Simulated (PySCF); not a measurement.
**CH7BO2Si (SMILES BOCO[SiH3]) at 4 levels**

Wanted: a comparison of 4 runs (HF/STO-3G, HF/3-21G, B3LYP/6-31G*, M06-2X/6-31G**) of CH7BO2Si. The job is set up through a Python script.

Program for the calculation: PySCF 2.14.0.

## 1. Starting point

CH7BO2Si: 12 atoms, total charge 0, spin state singlet. As SMILES, `BOCO[SiH3]`. Geometry: relaxed at PBE0-D4/def2-TZVP. This is one conformer, not always the lowest.

Bond lengths: B1–O2 1.345 Å, O2–C3 1.412 Å, C3–O4 1.381 Å, O4–Si5 1.657 Å, B1–H6 1.201 Å, B1–H7 1.195 Å, C3–H8 1.096 Å, C3–H9 1.094 Å, Si5–H10 1.488 Å, Si5–H11 1.483 Å, Si5–H12 1.481 Å. Some angles: B1–O2–C3 121.7°, O2–C3–O4 110.5°, C3–O4–Si5 123.5°, O2–B1–H6 119.9°, O2–B1–H7 116.9°, O2–C3–H8 106.6°, O2–C3–H9 110.0°, O4–C3–H8 111.0°, O4–C3–H9 108.2°, O4–Si5–H10 109.4°.

## 2. Energy and forces at HF/STO-3G (run 1)

Contents of calc.py:

```python
from pyscf import gto

system = gto.M(
    atom='''
B     -1.878010     2.089659     3.240124
O     -1.701320     0.933714     0.982847
C      0.118675     1.663337    -0.827889
O      1.997441    -0.139651    -1.013082
Si     1.454711    -3.129575    -1.770295
H     -0.518919     3.843514     3.721438
H     -3.432688     1.299943     4.674804
H     -0.888360     1.874608    -2.625963
H      0.993051     3.451774    -0.270798
H     -0.424810    -3.238613    -3.859577
H      0.501344    -4.604885     0.414039
H      3.924394    -4.148516    -2.601208
''',
    basis='sto-3g',
    unit='bohr',
    max_memory=1860,
    verbose=3,
)

myscf = system.RHF()
myscf.conv_tol = 1e-10
myscf.kernel()
if not myscf.converged:
    myscf = myscf.newton().run(myscf.mo_coeff, myscf.mo_occ)

e_tot = myscf.e_tot
print('E(%s) = %.9f' % ('HF', e_tot))
grad = myscf.nuc_grad_method().kernel()
myscf.analyze()
```

Started as:

```sh
$ OMP_NUM_THREADS=1 python calc.py
```

The program printed:

```text
converged SCF energy = -499.199403341782
[... 15 lines left out ...]
MO #6   energy= -6.0007614648023   occ= 2
[... 5 lines left out ...]
MO #12  energy= -0.870050444917536 occ= 2
[... 5 lines left out ...]
MO #18  energy= -0.487267403718839 occ= 2
[... 5 lines left out ...]
MO #24  energy= -0.338913865376288 occ= 2
[... 5 lines left out ...]
MO #30  energy= 0.576524619562279  occ= 0
[... 5 lines left out ...]
MO #36  energy= 0.893493988684923  occ= 0
[... 13 lines left out ...]
Dipole moment(X, Y, Z, Debye):  0.13668, -0.23814, -1.18440
```

Wall time 1.2 s (1 thread of AMD EPYC 9R45 (Zen 5), shared host); peak memory 0.12 GiB.

## 3. Energy and forces at HF/3-21G (run 2)

Contents of mol.xyz:

```xyz
12

B     -0.993800     1.105800     1.714600
O     -0.900300     0.494100     0.520100
C      0.062800     0.880200    -0.438100
O      1.057000    -0.073900    -0.536100
Si     0.769800    -1.656100    -0.936800
H     -0.274600     2.033900     1.969300
H     -1.816500     0.687900     2.473800
H     -0.470100     0.992000    -1.389600
H      0.525500     1.826600    -0.143300
H     -0.224800    -1.713800    -2.042400
H      0.265300    -2.436800     0.219100
H      2.076700    -2.195300    -1.376500
```

Contents of calc.py:

```python
import pyscf.grad
from pyscf import gto, scf

mol = gto.M(
    atom='mol.xyz',
    charge=0,
    max_memory=1860,
    basis='3-21g',
    verbose=4,
    spin=0,
)

myscf = scf.RHF(mol)
myscf.conv_tol = 1e-10
myscf.kernel()
if not myscf.converged:
    myscf = myscf.newton().run(myscf.mo_coeff, myscf.mo_occ)

energy = myscf.e_tot
print(f'total energy: {energy:.8f} hartree')
grad = myscf.Gradients().kernel()
myscf.analyze()
```

Started as:

```sh
$ OMP_NUM_THREADS=1 python calc.py
```

The program printed:

```text
PySCF version 2.14.0

[... 83 lines left out ...]
Two-electron Energy =                  414.869550112232275
[... 14 lines left out ...]
MO #11  energy= -1.34918567301433  occ= 2
[... 12 lines left out ...]
MO #24  energy= -0.441653672591905 occ= 2
[... 12 lines left out ...]
MO #37  energy= 0.478818922381558  occ= 0
[... 12 lines left out ...]
MO #50  energy= 1.32307160046812   occ= 0
[... 12 lines left out ...]
MO #63  energy= 3.53485008975992   occ= 0
[... 78 lines left out ...]
Dipole moment(X, Y, Z, Debye): -0.22402,  0.61020, -1.00207
```

Run time: 1.4 s. Hardware: 1 thread of AMD EPYC 9R45 (Zen 5), shared host; peak memory 0.14 GiB.

Run 3 isn't shown in full; the table further down has it.

## 4. Energy and gradient at M06-2X/6-31G(d,p) (spherical functions) (run 4)

Contents of job.py:

```python
# BOCO[SiH3]
from pyscf import gto, dft

molecule = gto.M(
    atom='''
B     -1.878010     2.089659     3.240124
O     -1.701320     0.933714     0.982847
C      0.118675     1.663337    -0.827889
O      1.997441    -0.139651    -1.013082
Si     1.454711    -3.129575    -1.770295
H     -0.518919     3.843514     3.721438
H     -3.432688     1.299943     4.674804
H     -0.888360     1.874608    -2.625963
H      0.993051     3.451774    -0.270798
H     -0.424810    -3.238613    -3.859577
H      0.501344    -4.604885     0.414039
H      3.924394    -4.148516    -2.601208
''',
    unit='bohr',
    basis='6-31g**',
    max_memory=1860,
    spin=0,
    verbose=3,
)

mf = dft.RKS(molecule, xc='m06-2x')
mf.grids.level = 5
mf.conv_tol = 1e-10
mf.kernel()
if not mf.converged:
    mf = mf.newton().run(mf.mo_coeff, mf.mo_occ)

etot = mf.e_tot
print('Final energy', etot)
grad = mf.nuc_grad_method().kernel()
mf.analyze()
```

Started as:

```sh
$ OMP_NUM_THREADS=1 python job.py
```

The program printed:

```text
converged SCF energy = -507.018299617481
[... 23 lines left out ...]
MO #14  energy= -0.615670035624291 occ= 2
[... 18 lines left out ...]
MO #33  energy= 0.221724779991091  occ= 0
[... 18 lines left out ...]
MO #52  energy= 0.849446918407507  occ= 0
[... 18 lines left out ...]
MO #71  energy= 1.60626107947439   occ= 0
[... 18 lines left out ...]
MO #90  energy= 2.34889330599427   occ= 0
[... 18 lines left out ...]
MO #109 energy= 3.43253680390955   occ= 0
[... 13 lines left out ...]
Dipole moment(X, Y, Z, Debye): -0.08358,  0.40008, -0.93037
```

Wall time 32 s (1 thread of AMD EPYC 9R45 (Zen 5), shared host); peak memory 1.1 GiB.

## 5. Overview of the runs

| run | level | Cartesian functions | integration grid | energy (Eh) | dipole moment (D) | HOMO energy (eV) | LUMO energy (eV) | wall time |
| --- | --- | --- | --- | --- | --- | --- | --- | --- |
| 1 | HF/STO-3G | no | – | -499.199403 | 1.22 | -9.22 | 8.30 | 1.2 s |
| 2 | HF/3-21G | no | – | -502.605921 | 1.19 | -12.02 | 3.66 | 1.4 s |
| 3 | B3LYP/6-31G* (Cartesian functions) | yes | 5 | -507.159721 | 1.06 | -8.21 | -0.28 | 17 s |
| 4 | M06-2X/6-31G** (spherical functions) | no | 5 | -507.018300 | 1.02 | -9.89 | 0.98 | 32 s |

## 6. What came out

| quantity | value |
| --- | --- |
| run 4: total energy | -507.01830 Eh |
| run 4: dipole moment | 1.02 D |
| run 4: HOMO energy | -9.89 eV |
| run 4: LUMO energy | 0.98 eV |
| run 4: HOMO–LUMO gap | 10.87 eV |
| run 4: largest force on an atom | 0.415 eV/Å |

In words: The dipole moment (its size) runs from 1.02 D (M06-2X/6-31G**) to 1.22 D (HF/STO-3G). The two ends differ in method and basis. The HOMO–LUMO gap runs from 7.93 eV (B3LYP/6-31G*) to 17.52 eV (HF/STO-3G). Totals of different functionals can't be ranked against each other. In run 1 the basis is minimal, so the values are rough. All runs together took 52 s, the longest 32 s.
